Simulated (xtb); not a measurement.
# GFN2-xTB run of BSi2H5O (SMILES [SiH3][SiH]1BO1)

Wanted: a geometry optimisation of BSi2H5O. 

The results are computed with xtb 6.7.1.

3 further runs of the same task are left out: 3 set aside as unsound or not needed.

## Step 1: The molecule

BSi2H5O: 9 atoms, total charge 0, spin state singlet. SMILES: `[SiH3][SiH]1BO1`. The shape is that of a GFN2-xTB optimisation. The run starts from this shape.

Bond lengths: Si1–Si2 2.294 Å, Si2–B3 1.904 Å, Si2–O4 1.851 Å, B3–O4 1.302 Å, Si1–H5 1.469 Å, Si1–H6 1.471 Å, Si1–H7 1.468 Å, Si2–H8 1.474 Å, B3–H9 1.158 Å. Some angles: Si1–Si2–B3 123.7°, Si1–Si2–O4 102.3°, B3–Si2–O4 40.5°, Si2–B3–O4 67.5°, Si2–O4–B3 71.9°, Si1–Si2–H8 113.7°, B3–Si2–H8 113.1°, O4–Si2–H8 99.4°, Si2–Si1–H5 107.8°, Si2–Si1–H6 111.5°.

## Step 2: A geometry optimisation at GFN2-xTB

xcontrol

```
$chrg 0
$spin 0
$end
```

start.xyz

```xyz
9

Si    -0.62842000     0.96388000    -1.10230000
Si    -0.13205000    -0.90636000     0.13020000
B      0.64801000    -0.85186000     1.86663000
O      1.46285000    -0.43381000     0.94141000
H     -1.87228000     0.70058000    -1.83834000
H     -0.88940000     2.12524000    -0.23840000
H      0.35121000     1.42528000    -2.09383000
H      0.33866000    -2.04345000    -0.68087000
H      0.72144000    -0.97949000     3.01550000
```

On the command line:

```
xtb start.xyz --input xcontrol --opt vtight --gfn 2 > out.txt 2> xtb.err
```

What it wrote:

```text
* xtb version 6.7.1
[...]
          :  # basis functions                  33          :
[...]
          :  # electrons                        22          :
[...]
          :  Hamiltonian                  GFN2-xTB          :
[...]
          :  net charge                          0          :
          :  unpaired electrons                  0          :
[...]
   *** convergence criteria satisfied after 14 iterations ***
[...]
   *** GEOMETRY OPTIMIZATION CONVERGED AFTER 15 ITERATIONS ***
[...]
   *** convergence criteria satisfied after 3 iterations ***
[...]
         ::                     SUMMARY                     ::
         :::::::::::::::::::::::::::::::::::::::::::::::::::::
         :: total energy             -11.312521431890 Eh    ::
         :: gradient norm              0.000030280271 Eh/a0 ::
         :: HOMO-LUMO gap              3.130294741517 eV    ::
         ::.................................................::
         :: SCC energy               -11.405168304592 Eh    ::
         :: -> isotropic ES            0.067093416676 Eh    ::
         :: -> anisotropic ES         -0.007955804140 Eh    ::
         :: -> anisotropic XC         -0.003743634076 Eh    ::
         :: -> dispersion             -0.005224172882 Eh    ::
         :: repulsion energy           0.092646872703 Eh    ::
         :: add. restraining           0.000000000000 Eh    ::
         :: total charge              -0.000000000000 e     ::
         :::::::::::::::::::::::::::::::::::::::::::::::::::::
[...]
        11        2.0000           -0.3448314              -9.3833 (HOMO)
        12                         -0.2297952              -6.2530 (LUMO)
[...]
     #   Z          covCN         q      C6AA      α(0)
     1  14 Si       3.698     0.365   100.562    19.206
     2  14 Si       3.555     0.357   102.581    19.502
     3   5 B        2.679     0.299    17.136     6.957
     4   8 O        1.532    -0.494    22.856     6.449
     5   1 H        0.917    -0.141     7.237     4.208
     6   1 H        0.916    -0.115     6.123     3.870
     7   1 H        0.917    -0.084     5.047     3.514
     8   1 H        0.915    -0.097     5.459     3.654
     9   1 H        0.943    -0.090     5.207     3.567
[...]
     #   Z sym  total        # sym  WBO       # sym  WBO       # sym  WBO
 ---------------------------------------------------------------------------
     1  14 Si   3.702 --     5 H    0.899     7 H    0.896     6 H    0.894
                             2 Si   0.879
     2  14 Si   3.308 --     8 H    0.884     1 Si   0.879     3 B    0.752
                             4 O    0.676
     3   5 B    3.379 --     4 O    1.540     9 H    0.968     2 Si   0.752
     4   8 O    2.255 --     3 B    1.540     2 Si   0.676
     5   1 H    0.980 --     1 Si   0.899
     6   1 H    0.987 --     1 Si   0.894
     7   1 H    0.993 --     1 Si   0.896
     8   1 H    0.991 --     2 Si   0.884
     9   1 H    0.992 --     3 B    0.968
 ---------------------------------------------------------------------------
[...]
molecular dipole:
                 x           y           z       tot (Debye)
 q only:       -1.074      -0.347       0.005
   full:       -0.483      -0.257       0.196       1.477
molecular quadrupole (traceless):
[...]
          | TOTAL ENERGY              -11.312521431890 Eh   |
          | GRADIENT NORM               0.000030280271 Eh/α |
          | HOMO-LUMO GAP               3.130294741517 eV   |
           -------------------------------------------------
[...]
```

Standard error:

```text
normal termination of xtb
```

Run time: 0.27 s. Hardware: 1 thread of Intel Xeon at 2.50GHz (Skylake/Cascade Lake), shared host.

The path in brief:

| step | energy from the first frame kept (eV) |
| --- | --- |
| 0 | 0.0000 |
| 1 | 0.0000 |
| 2 | 0.0000 |
| 3 | -0.0001 |
| 4 | -0.0001 |
| 5 | -0.0001 |
| 6 | -0.0001 |
| 7 | -0.0001 |
| 8 | -0.0001 |
| 9 | -0.0001 |
| 10 | -0.0001 |
| 11 | -0.0001 |
| 12 | -0.0001 |
| 13 | -0.0001 |
| 14 | -0.0001 |

After the run. Bond lengths: Si1–Si2 2.294 Å, Si2–B3 1.904 Å, Si2–O4 1.851 Å, B3–O4 1.302 Å, Si1–H5 1.469 Å, Si1–H6 1.470 Å, Si1–H7 1.468 Å, Si2–H8 1.474 Å, B3–H9 1.158 Å. Some angles: Si1–Si2–B3 124.0°, Si1–Si2–O4 102.5°, B3–Si2–O4 40.5°, Si2–B3–O4 67.5°, Si2–O4–B3 71.9°, Si1–Si2–H8 113.5°, B3–Si2–H8 113.1°, O4–Si2–H8 99.3°, Si2–Si1–H5 107.8°, Si2–Si1–H6 111.6°.

## Step 3: Outcome

Level: GFN2-xTB.

| quantity | value |
| --- | --- |
| total energy at the end | -11.31252 Eh |
| dipole moment | 1.48 D |
| HOMO energy | -9.38 eV |
| LUMO energy | -6.25 eV |
| HOMO–LUMO gap | 3.13 eV |
| dispersion energy | -13.72 kJ/mol |
| mean polarisability (D4 model) | 70.9 bohr³ |

**Reading.** At the final geometry: Bond lengths: Si1–Si2 2.294 Å, Si2–B3 1.904 Å, Si2–O4 1.851 Å, B3–O4 1.302 Å, Si1–H5 1.469 Å, Si1–H6 1.470 Å, Si1–H7 1.468 Å, Si2–H8 1.474 Å, B3–H9 1.158 Å. Some angles: Si1–Si2–B3 124.0°, Si1–Si2–O4 102.5°, B3–Si2–O4 40.5°, Si2–B3–O4 67.5°, Si2–O4–B3 71.9°, Si1–Si2–H8 113.5°, B3–Si2–H8 113.1°, O4–Si2–H8 99.3°, Si2–Si1–H5 107.8°, Si2–Si1–H6 111.6°. The optimisation took 15 steps and changed the energy by -0.000 eV.
